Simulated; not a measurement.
# 128-atom supercell of zincblende MgSe

Wanted: energy, pressure and frontier levels of the defect-free cell (PBEsol, HSE06 and r²SCAN).

Method: density functional theory, PAW datasets, plane waves.

## 1. The system as built

128 atoms (64 Mg, 64 Se); a = 16.792 Å, b = 16.792 Å, c = 16.792 Å, α = 60.00°, β = 60.00°, γ = 60.00°.

Steps to follow: (2) PBEsol single point at the single k point (¼, ¼, ¼), on 1 × NVIDIA GB300 with 8 threads of Arm Neoverse-V2; (3) HSE06 single point at the single k point (¼, ¼, ¼), on 1 × NVIDIA GB300 with 8 threads of Arm Neoverse-V2; (4) r²SCAN single point at the single k point (¼, ¼, ¼), on 1 × NVIDIA GB300 with 8 threads of Arm Neoverse-V2.

## 2. PBEsol single point

Contents of in.yaml:

```yaml
crystal:
  lattice:
    - [0.000000, 11.873860, 11.873860]
    - [11.873860, 0.000000, 11.873860]
    - [11.873860, 11.873860, 0.000000]
  atoms:
    - { symbol: Mg, position: [0.000000, 0.000000, 0.000000] }
    - { symbol: Mg, position: [0.500000, 0.000000, 0.000000] }
    - { symbol: Mg, position: [0.000000, 0.500000, 0.000000] }
    - { symbol: Mg, position: [0.000000, 0.000000, 0.500000] }
    - { symbol: Mg, position: [0.250000, 0.250000, 0.250000] }
    - { symbol: Mg, position: [0.500000, 0.500000, 0.000000] }
    - { symbol: Mg, position: [0.500000, 0.000000, 0.500000] }
    - { symbol: Mg, position: [0.750000, 0.250000, 0.250000] }
    - { symbol: Mg, position: [0.000000, 0.500000, 0.500000] }
    - { symbol: Mg, position: [0.250000, 0.750000, 0.250000] }
    - { symbol: Mg, position: [0.250000, 0.250000, 0.750000] }
    - { symbol: Mg, position: [0.500000, 0.500000, 0.500000] }
    - { symbol: Mg, position: [0.750000, 0.750000, 0.250000] }
    - { symbol: Mg, position: [0.750000, 0.250000, 0.750000] }
    - { symbol: Mg, position: [0.250000, 0.750000, 0.750000] }
    - { symbol: Mg, position: [0.750000, 0.750000, 0.750000] }
    - { symbol: Mg, position: [0.000000, 0.000000, 0.250000] }
    - { symbol: Mg, position: [0.250000, 0.250000, 0.000000] }
    - { symbol: Mg, position: [0.500000, 0.000000, 0.250000] }
    - { symbol: Mg, position: [0.750000, 0.250000, 0.000000] }
    - { symbol: Mg, position: [0.000000, 0.500000, 0.250000] }
    - { symbol: Mg, position: [0.250000, 0.750000, 0.000000] }
    - { symbol: Mg, position: [0.000000, 0.000000, 0.750000] }
    - { symbol: Mg, position: [0.250000, 0.250000, 0.500000] }
    - { symbol: Mg, position: [0.500000, 0.500000, 0.250000] }
    - { symbol: Mg, position: [0.750000, 0.750000, 0.000000] }
    - { symbol: Mg, position: [0.500000, 0.000000, 0.750000] }
    - { symbol: Mg, position: [0.750000, 0.250000, 0.500000] }
    - { symbol: Mg, position: [0.000000, 0.500000, 0.750000] }
    - { symbol: Mg, position: [0.250000, 0.750000, 0.500000] }
    - { symbol: Mg, position: [0.500000, 0.500000, 0.750000] }
    - { symbol: Mg, position: [0.750000, 0.750000, 0.500000] }
    - { symbol: Mg, position: [0.000000, 0.250000, 0.000000] }
    - { symbol: Mg, position: [0.250000, 0.000000, 0.250000] }
    - { symbol: Mg, position: [0.500000, 0.250000, 0.000000] }
    - { symbol: Mg, position: [0.750000, 0.000000, 0.250000] }
    - { symbol: Mg, position: [0.000000, 0.750000, 0.000000] }
    - { symbol: Mg, position: [0.000000, 0.250000, 0.500000] }
    - { symbol: Mg, position: [0.250000, 0.500000, 0.250000] }
    - { symbol: Mg, position: [0.500000, 0.750000, 0.000000] }
    - { symbol: Mg, position: [0.250000, 0.000000, 0.750000] }
    - { symbol: Mg, position: [0.500000, 0.250000, 0.500000] }
    - { symbol: Mg, position: [0.750000, 0.500000, 0.250000] }
    - { symbol: Mg, position: [0.750000, 0.000000, 0.750000] }
    - { symbol: Mg, position: [0.000000, 0.750000, 0.500000] }
    - { symbol: Mg, position: [0.250000, 0.500000, 0.750000] }
    - { symbol: Mg, position: [0.500000, 0.750000, 0.500000] }
    - { symbol: Mg, position: [0.750000, 0.500000, 0.750000] }
    - { symbol: Mg, position: [0.250000, 0.000000, 0.000000] }
    - { symbol: Mg, position: [0.750000, 0.000000, 0.000000] }
    - { symbol: Mg, position: [0.000000, 0.250000, 0.250000] }
    - { symbol: Mg, position: [0.250000, 0.500000, 0.000000] }
    - { symbol: Mg, position: [0.250000, 0.000000, 0.500000] }
    - { symbol: Mg, position: [0.500000, 0.250000, 0.250000] }
    - { symbol: Mg, position: [0.750000, 0.500000, 0.000000] }
    - { symbol: Mg, position: [0.750000, 0.000000, 0.500000] }
    - { symbol: Mg, position: [0.000000, 0.750000, 0.250000] }
    - { symbol: Mg, position: [0.000000, 0.250000, 0.750000] }
    - { symbol: Mg, position: [0.250000, 0.500000, 0.500000] }
    - { symbol: Mg, position: [0.500000, 0.750000, 0.250000] }
    - { symbol: Mg, position: [0.500000, 0.250000, 0.750000] }
    - { symbol: Mg, position: [0.750000, 0.500000, 0.500000] }
    - { symbol: Mg, position: [0.000000, 0.750000, 0.750000] }
    - { symbol: Mg, position: [0.500000, 0.750000, 0.750000] }
    - { symbol: Se, position: [0.062500, 0.062500, 0.062500] }
    - { symbol: Se, position: [0.562500, 0.062500, 0.062500] }
    - { symbol: Se, position: [0.062500, 0.562500, 0.062500] }
    - { symbol: Se, position: [0.062500, 0.062500, 0.562500] }
    - { symbol: Se, position: [0.312500, 0.312500, 0.312500] }
    - { symbol: Se, position: [0.562500, 0.562500, 0.062500] }
    - { symbol: Se, position: [0.562500, 0.062500, 0.562500] }
    - { symbol: Se, position: [0.812500, 0.312500, 0.312500] }
    - { symbol: Se, position: [0.062500, 0.562500, 0.562500] }
    - { symbol: Se, position: [0.312500, 0.812500, 0.312500] }
    - { symbol: Se, position: [0.312500, 0.312500, 0.812500] }
    - { symbol: Se, position: [0.562500, 0.562500, 0.562500] }
    - { symbol: Se, position: [0.812500, 0.812500, 0.312500] }
    - { symbol: Se, position: [0.812500, 0.312500, 0.812500] }
    - { symbol: Se, position: [0.312500, 0.812500, 0.812500] }
    - { symbol: Se, position: [0.812500, 0.812500, 0.812500] }
    - { symbol: Se, position: [0.062500, 0.062500, 0.312500] }
    - { symbol: Se, position: [0.312500, 0.312500, 0.062500] }
    - { symbol: Se, position: [0.562500, 0.062500, 0.312500] }
    - { symbol: Se, position: [0.812500, 0.312500, 0.062500] }
    - { symbol: Se, position: [0.062500, 0.562500, 0.312500] }
    - { symbol: Se, position: [0.312500, 0.812500, 0.062500] }
    - { symbol: Se, position: [0.062500, 0.062500, 0.812500] }
    - { symbol: Se, position: [0.312500, 0.312500, 0.562500] }
    - { symbol: Se, position: [0.562500, 0.562500, 0.312500] }
    - { symbol: Se, position: [0.812500, 0.812500, 0.062500] }
    - { symbol: Se, position: [0.562500, 0.062500, 0.812500] }
    - { symbol: Se, position: [0.812500, 0.312500, 0.562500] }
    - { symbol: Se, position: [0.062500, 0.562500, 0.812500] }
    - { symbol: Se, position: [0.312500, 0.812500, 0.562500] }
    - { symbol: Se, position: [0.562500, 0.562500, 0.812500] }
    - { symbol: Se, position: [0.812500, 0.812500, 0.562500] }
    - { symbol: Se, position: [0.062500, 0.312500, 0.062500] }
    - { symbol: Se, position: [0.312500, 0.062500, 0.312500] }
    - { symbol: Se, position: [0.562500, 0.312500, 0.062500] }
    - { symbol: Se, position: [0.812500, 0.062500, 0.312500] }
    - { symbol: Se, position: [0.062500, 0.812500, 0.062500] }
    - { symbol: Se, position: [0.062500, 0.312500, 0.562500] }
    - { symbol: Se, position: [0.312500, 0.562500, 0.312500] }
    - { symbol: Se, position: [0.562500, 0.812500, 0.062500] }
    - { symbol: Se, position: [0.312500, 0.062500, 0.812500] }
    - { symbol: Se, position: [0.562500, 0.312500, 0.562500] }
    - { symbol: Se, position: [0.812500, 0.562500, 0.312500] }
    - { symbol: Se, position: [0.812500, 0.062500, 0.812500] }
    - { symbol: Se, position: [0.062500, 0.812500, 0.562500] }
    - { symbol: Se, position: [0.312500, 0.562500, 0.812500] }
    - { symbol: Se, position: [0.562500, 0.812500, 0.562500] }
    - { symbol: Se, position: [0.812500, 0.562500, 0.812500] }
    - { symbol: Se, position: [0.312500, 0.062500, 0.062500] }
    - { symbol: Se, position: [0.812500, 0.062500, 0.062500] }
    - { symbol: Se, position: [0.062500, 0.312500, 0.312500] }
    - { symbol: Se, position: [0.312500, 0.562500, 0.062500] }
    - { symbol: Se, position: [0.312500, 0.062500, 0.562500] }
    - { symbol: Se, position: [0.562500, 0.312500, 0.312500] }
    - { symbol: Se, position: [0.812500, 0.562500, 0.062500] }
    - { symbol: Se, position: [0.812500, 0.062500, 0.562500] }
    - { symbol: Se, position: [0.062500, 0.812500, 0.312500] }
    - { symbol: Se, position: [0.062500, 0.312500, 0.812500] }
    - { symbol: Se, position: [0.312500, 0.562500, 0.562500] }
    - { symbol: Se, position: [0.562500, 0.812500, 0.312500] }
    - { symbol: Se, position: [0.562500, 0.312500, 0.812500] }
    - { symbol: Se, position: [0.812500, 0.562500, 0.562500] }
    - { symbol: Se, position: [0.062500, 0.812500, 0.812500] }
    - { symbol: Se, position: [0.562500, 0.812500, 0.812500] }
  symmetry: { detect: false }
kpoints:
  mp_grid: { grid: [1, 1, 1], shift: [0.25, 0.25, 0.25] }
hamiltonian:
  xc: pbesol
scf:
  occupations: { method: fermi_dirac, width: 0.01 }
output:
  forces: true
  eigenvalues: true
  stress: true
  populations: true
  eigenstates: { kpoints: [[0.25, 0.25, 0.25]], e_range: [-6.0, 6.0], localisation: true }
```

## 3. Single point with HSE06

in.yaml, as its differences from that of step 2:

```diff
@@ -138,3 +138,3 @@
 hamiltonian:
-  xc: pbesol
+  xc: hse06
 scf:
@@ -144,3 +144,2 @@
   eigenvalues: true
-  stress: true
   populations: true
```

## 4. r²SCAN single point

in.yaml, as its differences from that of step 3:

```diff
@@ -138,3 +138,3 @@
 hamiltonian:
-  xc: hse06
+  xc: r2scan
 scf:
```

**Question.** What will these runs give? Wanted: for each run, top filled to lowest empty; energy; pressure.

**Answer**, as computed:

| level | time | top filled to lowest empty (eV) | energy (eV/atom) | pressure (GPa) |
| --- | --- | --- | --- | --- |
| PBEsol | 79 s (GPU) | 2.77 | -3669.3362 | 0.06 |
| HSE06 | 8.2 min (GPU) | 3.90 | -3698.6893 | - |
| r²SCAN | 99 s (GPU) | 3.59 | -3703.7297 | - |

At the same k points, PBEsol gives a spacing 1.12 eV smaller and r²SCAN gives a spacing 0.31 eV smaller than the 3.90 eV of HSE06. Semilocal functionals narrow gaps through self-interaction; exact exchange undoes part of it. The HSE06 single point took about 6.3 times as long as the PBEsol one on the same kind of device. No spin–orbit coupling is included; with elements this heavy it would shift the edges. With one k point the spacing samples only the states that fold onto it, so it can exceed the gap over the zone. Total energies of different functionals don't compare; differences within one functional do.
